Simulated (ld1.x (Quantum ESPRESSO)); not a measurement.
# A TM potential for oxygen, from input to tests

Aim: build the potential from the settings below, then test how well it stands in for the atom: other configurations, scattering, ghost states and the plane-wave cutoff that it needs.

Method: ld1.x (Quantum ESPRESSO) 7.5, LDA (PW92), scalar-relativistic.

## Step 1: The design

Typed settings, in words:

```
element                 : oxygen (O, Z = 8)
type                    : norm-conserving Troullier–Martins (Kleinman–Bylander form)
frozen core             : [He]
valence charge          : 6
reference configuration : 2s2 2p4
partial waves           : 2s (bound): rc 0.65 bohr; 2p (bound): rc 1.40 bohr; 3d channel at 0.05 Ry: rc 1.25 bohr
local potential         : all-electron potential smoothed inside 0.85 bohr (lloc = -1)
core correction         : not asked for
```

## Step 2: The generation run

Input file O.in:

```
 &input
   title='O', zed=8., rel=1, dft='PW', iswitch=3,
   config='[He] 2s2 2p4 3d-2',
   nld=3, rlderiv=1.55, eminld=-4.0, emaxld=5.0, deld=0.02
 /
 &inputp
   pseudotype=2, tm=.true., lloc=-1, rcloc=0.85,
   nlcc=.false.,
   file_pseudopw='O.UPF', file_wfcaegen='ae.wfc', file_wfcncgen='nc.wfc', file_beta='beta', file_chi='chi'
 /
3
2S  1  0   2.00   0.00  0.65  0.65  0.0
2P  2  1   4.00   0.00  1.40  1.40  0.0
3D  3  2  -2.00   0.05  1.25  1.25  0.0
 &test
   configts(1)='2s2 2p4'
 /
```

On the command line:

```sh
$ ld1.x < O.in > O.out
```

Output in O.out (without the banner and most projector matrices):

```text
     Program LD1 v.7.5
     --------------------------- All-electron run ----------------------------

     O
     scalar relativistic calculation

     atomic number is  8.00
     dft =PW   lsd =0 sic =0 latt =0  beta=0.20 tr2=1.0E-14
     Exchange-correlation= PW
                           (   1   4   0   0   0   0   0)
     mesh =1095 r(mesh) =  99.04343 a.u. xmin = -7.00 dx = 0.01250
     1 Ry =  13.60569312 eV, c = 137.03599908

     n l     nl                  e(Ry)          e(Ha)          e(eV)
     1 0     1S 1( 2.00)       -37.5480       -18.7740      -510.8670
     2 0     2S 1( 2.00)        -1.7458        -0.8729       -23.7535
     2 1     2P 1( 4.00)        -0.6760        -0.3380        -9.1976

     final scf error:  1.3E-15 reached in  28 iterations

     Etot =    -149.052510 Ry,     -74.526255 Ha,   -2027.962713 eV

     Ekin =     148.546932 Ry,      74.273466 Ha,    2021.083973 eV
     Encl =    -354.760019 Ry,    -177.380009 Ha,   -4826.755947 eV
     Eh   =      72.705171 Ry,      36.352585 Ha,     989.204239 eV
     Exc  =     -15.544594 Ry,      -7.772297 Ha,    -211.494978 eV

     normalization and overlap integrals

     s(1S/1S) =  1.000000  <r> =   0.2007  <r2> =    0.0544  r(max) =   0.1298
     s(2S/2S) =  1.000000  <r> =   1.1472  <r2> =    1.6041  r(max) =   0.8786
     s(2P/2P) =  1.000000  <r> =   1.2642  <r2> =    2.1308  r(max) =   0.8151

     ------------------------ End of All-electron run ------------------------

     --------------------- Generating NC pseudopotential ---------------------

      Generating local potential from pseudized AE potential:
      Matching radius rcloc =   0.8500

      Local pseudo, rcloc= 0.857 Estimated cut-off energy=    32.97 Ry

      Wfc   2S  rcut= 0.651  Using Troullier-Martins method

      Wfc   2P  rcut= 1.413  Using Troullier-Martins method

      Wfc   3D  rcut= 1.247  Using Troullier-Martins method

     ------------------- End of pseudopotential generation -------------------

     [... the all-electron block is printed once more ...]


     Computing logarithmic derivative in   1.55166
     Computing logarithmic derivative in   1.55166
     Computing the partial wave expansion
     R is outside the sphere for l=    0 j= 0.00
     R is outside the sphere for l=    1 j= 0.00
     R is outside the sphere for l=    2 j= 0.00

     ---------------------- Testing the pseudopotential ----------------------

     O
     scalar relativistic calculation

     atomic number is  8.00   valence charge is  6.00
     dft =PW   lsd =0 sic =0 latt =0  beta=0.20 tr2=1.0E-14
     mesh =1095 r(mesh) =  99.04343 xmin = -7.00 dx = 0.01250

     n l     nl             e AE (Ry)        e PS (Ry)    De AE-PS (Ry)
     1 0     2S   1( 2.00)       -1.74585       -1.74586        0.00001
     2 1     2P   1( 4.00)       -0.67601       -0.67601        0.00001

     eps = 1.8E-15  iter =  4

     Etot =    -149.052510 Ry,     -74.526255 Ha,   -2027.962713 eV
     Etotps =   -31.310688 Ry,     -15.655344 Ha,    -426.003613 eV

     Ekin =      21.235715 Ry,      10.617858 Ha,     288.926622 eV
     Encl =     -73.050367 Ry,     -36.525184 Ha,    -993.900877 eV
     Ehrt =      27.067913 Ry,      13.533957 Ha,     368.277719 eV
     Ecxc =      -6.285586 Ry,      -3.142793 Ha,     -85.519759 eV
     Epseu=      -0.278363 Ry,      -0.139181 Ha,      -3.787318 eV

     ---------------------- End of pseudopotential test ----------------------
```

It took 1 s on 1 thread of Neoverse-V1, shared host. (Generation and the later configuration tests together.)

All-electron and pseudo partial waves u(r) = r·R(r), from the program's wave files:

```tsv
r (bohr)	2s AE	2s PS
0.070	-0.3913	0.0708
0.140	-0.3898	0.1437
0.210	-0.2187	0.2209
0.280	0.0093	0.3052
0.350	0.2382	0.4003
0.420	0.4418	0.5084
0.490	0.6099	0.6267
0.560	0.7406	0.7421
0.630	0.8361	0.8361
0.700	0.9007	0.9007
0.770	0.9390	0.9390
0.840	0.9560	0.9560
0.910	0.9559	0.9559
0.980	0.9425	0.9425
1.050	0.9191	0.9191
1.120	0.8884	0.8884
1.190	0.8525	0.8525
1.260	0.8132	0.8132
1.330	0.7718	0.7718
1.400	0.7295	0.7295
1.470	0.6870	0.6870
1.540	0.6450	0.6450
1.610	0.6040	0.6040
1.680	0.5643	0.5643
1.750	0.5261	0.5261
1.820	0.4897	0.4897
```

## Step 3: Configuration tests

Input file O.test.in:

```
 &input
   title='O', zed=8., rel=1, dft='PW', iswitch=2,
   config='[He] 2s2 2p4 3d-2'
 /
 &test
   file_pseudo='O.UPF', nconf=10,
   configts(1)='2s2 2p4',
   configts(2)='2s2 2p3',
   configts(3)='2s2 2p2',
   configts(4)='2s2 2p1',
   configts(5)='2s2 2p4.3',
   configts(6)='2s2 2p3.5',
   configts(7)='2s0 2p6',
   configts(8)='2s1 2p5',
   configts(9)='2s2 2p4', lsdts(9)=1,
   configts(10)='2s2 2p3', lsdts(10)=1
 /
```

On the command line:

```sh
$ ld1.x < O.test.in > O.test.out
```

O.test.out, the pseudopotential blocks:

```text
     ---------------------- Testing the pseudopotential ----------------------

     O
     scalar relativistic calculation

     atomic number is  8.00   valence charge is  6.00
     dft =PW   lsd =0 sic =0 latt =0  beta=0.20 tr2=1.0E-14
     mesh =1095 r(mesh) =  99.04343 xmin = -7.00 dx = 0.01250

     n l     nl             e AE (Ry)        e PS (Ry)    De AE-PS (Ry)
     1 0     2S   1( 2.00)       -1.74585       -1.74586        0.00001
     2 1     2P   1( 4.00)       -0.67601       -0.67601        0.00001

     eps = 1.2E-16  iter =  4

     Etot =    -149.052510 Ry,     -74.526255 Ha,   -2027.962713 eV
     Etotps =   -31.310689 Ry,     -15.655344 Ha,    -426.003622 eV

     Ekin =      21.235714 Ry,      10.617857 Ha,     288.926611 eV
     Encl =     -73.050367 Ry,     -36.525183 Ha,    -993.900874 eV
     Ehrt =      27.067913 Ry,      13.533957 Ha,     368.277718 eV
     Ecxc =      -6.285586 Ry,      -3.142793 Ha,     -85.519759 eV
     Epseu=      -0.278363 Ry,      -0.139181 Ha,      -3.787318 eV

     ---------------------- End of pseudopotential test ----------------------

     ---------------------- Testing the pseudopotential ----------------------

     O
     [...]
     n l     nl             e AE (Ry)        e PS (Ry)    De AE-PS (Ry)
     1 0     2S   1( 2.00)       -2.89585       -2.89699        0.00114
     2 1     2P   1( 3.00)       -1.80734       -1.80410       -0.00324

     eps = 2.3E-15  iter =  7

     Etot =    -147.833561 Ry,     -73.916780 Ha,   -2011.378058 eV
     Etotps =   -30.092706 Ry,     -15.046353 Ha,    -409.432125 eV
     dEtot_ae =       1.218950 Ry
     dEtot_ps =       1.217983 Ry,   Delta E=       0.000967 Ry

     [...]
     ---------------------- End of pseudopotential test ----------------------

     ---------------------- Testing the pseudopotential ----------------------

     O
     [...]
     n l     nl             e AE (Ry)        e PS (Ry)    De AE-PS (Ry)
     1 0     2S   1( 2.00)       -4.26460       -4.26139       -0.00320
     2 1     2P   1( 2.00)       -3.18663       -3.16747       -0.01916  !

     eps = 1.0E-17  iter =  7

     Etot =    -145.355710 Ry,     -72.677855 Ha,   -1977.665183 eV
     Etotps =   -27.624386 Ry,     -13.812193 Ha,    -375.848913 eV
     dEtot_ae =       3.696800 Ry
     dEtot_ps =       3.686303 Ry,   Delta E=       0.010497 Ry

     [...]
     ---------------------- End of pseudopotential test ----------------------

     ---------------------- Testing the pseudopotential ----------------------

     O
     [...]
     n l     nl             e AE (Ry)        e PS (Ry)    De AE-PS (Ry)
     1 0     2S   1( 2.00)       -5.81439       -5.79234       -0.02205  !
     2 1     2P   1( 1.00)       -4.78075       -4.71875       -0.06200  !

     eps = 3.9E-18  iter =  7

     Etot =    -141.388937 Ry,     -70.694469 Ha,   -1923.694490 eV
     Etotps =   -23.695110 Ry,     -11.847555 Ha,    -322.388400 eV
     dEtot_ae =       7.663573 Ry
     dEtot_ps =       7.615578 Ry,   Delta E=       0.047995 Ry

     [...]
     ---------------------- End of pseudopotential test ----------------------

     ---------------------- Testing the pseudopotential ----------------------

     O
     [...]
     n l     nl             e AE (Ry)        e PS (Ry)    De AE-PS (Ry)
     1 0     2S   1( 2.00)       -1.45412       -1.45365       -0.00047
     2 1     2P   1( 4.30)       -0.39409       -0.39412        0.00003

     eps = 1.4E-16  iter = 14

     Etot =    -149.212254 Ry,     -74.606127 Ha,   -2030.136134 eV
     Etotps =   -31.470455 Ry,     -15.735227 Ha,    -428.177352 eV
     dEtot_ae =      -0.159743 Ry
     dEtot_ps =      -0.159766 Ry,   Delta E=       0.000023 Ry

     [...]
     ---------------------- End of pseudopotential test ----------------------

     ---------------------- Testing the pseudopotential ----------------------

     O
     [...]
     n l     nl             e AE (Ry)        e PS (Ry)    De AE-PS (Ry)
     1 0     2S   1( 2.00)       -2.29006       -2.29089        0.00083
     2 1     2P   1( 3.50)       -1.20771       -1.20698       -0.00073

     eps = 1.8E-15  iter =  9

     Etot =    -148.584619 Ry,     -74.292310 Ha,   -2021.596731 eV
     Etotps =   -30.842904 Ry,     -15.421452 Ha,    -419.639084 eV
     dEtot_ae =       0.467891 Ry
     dEtot_ps =       0.467785 Ry,   Delta E=       0.000106 Ry

     [...]
     ---------------------- End of pseudopotential test ----------------------

     ---------------------- Testing the pseudopotential ----------------------

     O
     [...]
     n l     nl             e AE (Ry)        e PS (Ry)    De AE-PS (Ry)
     1 0     2S   1( 0.00)       -1.81156       -1.80825       -0.00330
     2 1     2P   1( 6.00)       -0.73300       -0.73570        0.00270

     eps = 1.7E-15  iter =  9

     Etot =    -146.904108 Ry,     -73.452054 Ha,   -1998.732216 eV
     Etotps =   -29.168152 Ry,     -14.584076 Ha,    -396.852921 eV
     dEtot_ae =       2.148402 Ry
     dEtot_ps =       2.142537 Ry,   Delta E=       0.005865 Ry

     [...]
     ---------------------- End of pseudopotential test ----------------------

     ---------------------- Testing the pseudopotential ----------------------

     O
     [...]
     n l     nl             e AE (Ry)        e PS (Ry)    De AE-PS (Ry)
     1 0     2S   1( 1.00)       -1.77955       -1.77838       -0.00117
     2 1     2P   1( 5.00)       -0.70534       -0.70707        0.00173

     eps = 1.7E-16  iter =  7

     Etot =    -147.980489 Ry,     -73.990245 Ha,   -2013.377122 eV
     Etotps =   -30.240099 Ry,     -15.120050 Ha,    -411.437508 eV
     dEtot_ae =       1.072021 Ry
     dEtot_ps =       1.070590 Ry,   Delta E=       0.001432 Ry

     [...]
     ---------------------- End of pseudopotential test ----------------------

     ---------------------- Testing the pseudopotential ----------------------

     O
     [...]
     n l     nl             e AE (Ry)        e PS (Ry)    De AE-PS (Ry)
     1 0     2S   1( 1.00)       -1.83396       -1.84196        0.00800  !
     2 1     2P   1( 3.00)       -0.76115       -0.76762        0.00647  !
     1 0     2S   2( 1.00)       -1.60666       -1.59398       -0.01268  !
     2 1     2P   2( 1.00)       -0.54438       -0.53425       -0.01012  !

     eps = 8.5E-15  iter = 12

     Etot =    -149.160770 Ry,     -74.580385 Ha,   -2029.435664 eV
     Etotps =   -31.427224 Ry,     -15.713612 Ha,    -427.589169 eV
     dEtot_ae =      -0.108260 Ry
     dEtot_ps =      -0.116536 Ry,   Delta E=       0.008276 Ry

     [...]
     ---------------------- End of pseudopotential test ----------------------

     ---------------------- Testing the pseudopotential ----------------------

     O
     [...]
     n l     nl             e AE (Ry)        e PS (Ry)    De AE-PS (Ry)
     1 0     2S   1( 1.00)       -3.02861       -3.04089        0.01229  !
     2 1     2P   1( 3.00)       -1.94261       -1.94840        0.00579  !
     1 0     2S   2( 1.00)       -2.61864       -2.59117       -0.02748  !
     2 1     2P   2( 0.00)       -1.52891       -1.50049       -0.02843  !

     eps = 3.5E-15  iter = 12

     Etot =    -148.139850 Ry,     -74.069925 Ha,   -2015.545345 eV
     Etotps =   -30.423816 Ry,     -15.211908 Ha,    -413.937104 eV
     dEtot_ae =       0.912660 Ry
     dEtot_ps =       0.886873 Ry,   Delta E=       0.025787 Ry

     [...]
     ---------------------- End of pseudopotential test ----------------------
```

Energies count from the reference configuration 2s2 2p4; the error is all-electron less pseudo. Spin-polarised rows fill open shells by Hund's rule and count from the unpolarised reference.

| valence configuration | charge | ΔE all-electron (eV) | error AE − PS (meV) |
| --- | --- | --- | --- |
| 2s2 2p3 | +1 | 16.585 | +13 |
| 2s2 2p2 | +2 | 50.298 | +143 |
| 2s2 2p1 | +3 | 104.268 | +653 |
| 2s2 2p4.3 | -0.3 | -2.173 | +0.3 |
| 2s2 2p3.5 | +0.5 | 6.366 | +1.4 |
| 2s0 2p6 | 0 | 29.230 | +80 |
| 2s1 2p5 | 0 | 14.586 | +19 |
| 2s2 2p4 (spin-polarised) | 0 | -1.473 | +113 |
| 2s2 2p3 (spin-polarised) | +1 | 12.417 | +351 |

## Step 4: Scattering by logarithmic derivatives

Taken from the files of the generation run. The phase is arctan(r·u′/u) with u = r·R, unwrapped, with energies in Ry. A pole is an energy at which the radial function vanishes at the test radius. The pseudo phase is shifted by a multiple of π to meet the all-electron one at the reference energy. Levels narrower than the energy grid can be missing from the poles. The last column is the largest difference on the grid between −1 and +1 Ry.

```tsv
channel	radius (bohr)	reference (Ry)	poles AE	poles PS	window around the reference with phases within 0.05 rad (Ry)	largest difference near zero (rad)
s	1.55	-1.75	-0.11	-0.12	the whole range	0.001
p	1.55	-0.68	0.77	0.79	below 4.4	0.003
d	1.55	0.05	none	none	the whole range	0.000
```

Phases (rad) along the scan:

```tsv
E (Ry)	p AE	p PS	d AE	d PS
-4.00	1.203	1.204	1.303	1.303
-3.52	1.166	1.167	1.292	1.292
-3.04	1.115	1.116	1.279	1.279
-2.56	1.038	1.040	1.265	1.265
-2.08	0.908	0.910	1.248	1.248
-1.60	0.648	0.650	1.230	1.230
-1.12	0.039	0.040	1.207	1.207
-0.64	-0.816	-0.816	1.180	1.180
-0.16	-1.262	-1.261	1.147	1.147
0.32	-1.463	-1.461	1.107	1.107
0.80	-1.576	-1.573	1.054	1.054
1.28	-1.653	-1.648	0.985	0.985
1.76	-1.713	-1.707	0.890	0.890
2.24	-1.767	-1.758	0.753	0.753
2.72	-1.819	-1.806	0.548	0.549
3.20	-1.875	-1.858	0.244	0.245
3.68	-1.941	-1.915	-0.156	-0.154
4.16	-2.023	-1.984	-0.555	-0.553
4.64	-2.134	-2.071	-0.858	-0.856
```

## Step 5: Cutoff and ghost test in a Bessel basis

This step uses the generator's waves and projectors in a separate script. Basis: spherical Bessel functions vanishing at 20 bohr, q² up to the cutoff; potential fixed at the reference.

All-electron valence levels (Ry): 2s -1.7458, 2p -0.6760. The lowest levels of each channel (Ry) by cutoff; the last column sums, over occupied levels, occupation times the distance from the level at 400 Ry. A positive value at high cutoff is not a bound level.

```tsv
cutoff (Ry)	s #1	p #1	d #1	f #1	Σ f·Δε (mRy)
8	-1.5764	-0.0687	0.0797	0.1208	2767.9
15	-1.5906	-0.2286	0.0797	0.1208	2100.2
25	-1.6243	-0.4366	0.0797	0.1208	1200.7
40	-1.6964	-0.6153	0.0797	0.1208	341.6
55	-1.7277	-0.6683	0.0797	0.1208	67.1
90	-1.7374	-0.6757	0.0797	0.1208	17.9
120	-1.7389	-0.6760	0.0797	0.1208	14.1
140	-1.7412	-0.6760	0.0797	0.1208	9.1
180	-1.7444	-0.6760	0.0797	0.1208	2.7
260	-1.7452	-0.6760	0.0797	0.1208	1.2
300	-1.7453	-0.6760	0.0797	0.1208	0.8
400	-1.7458	-0.6760	0.0797	0.1208	0.0
```

The sum stays within 10 mRy from 140 Ry and within 1 mRy from 300 Ry. The sum leaves out empty levels, which can need more. Ghost test: no level below the all-electron spectrum of its channel (s, p, d, f tested).

## Step 6: Outcome

```
                                                quantity                  value
               cutoffs for 10 and 1 mRy, occupied levels      140 Ry and 300 Ry
                                            bound ghosts             none found
         largest test error (AE − PS), unpolarised tests  +653 meV, for 2s2 2p1
largest phase difference near zero energy, channels read              0.003 rad
```

What this shows: The worst unpolarised test, 2s2 2p1, is off by 653 meV on 104.3 eV; by total energies transferability rates as poor. That test lies far up in energy; among those under 40 eV, nearer to bonding, the largest error is 80 meV. It counts as very hard, with 140 Ry needed at the looser tolerance. The slowest occupied level is 2s: taken alone it needs 200 Ry to come within 1 mRy, against 70 Ry for 2p. No bound ghost shows below the valence levels. Near zero energy the phases of the channels with partial waves agree within 0.003 rad.
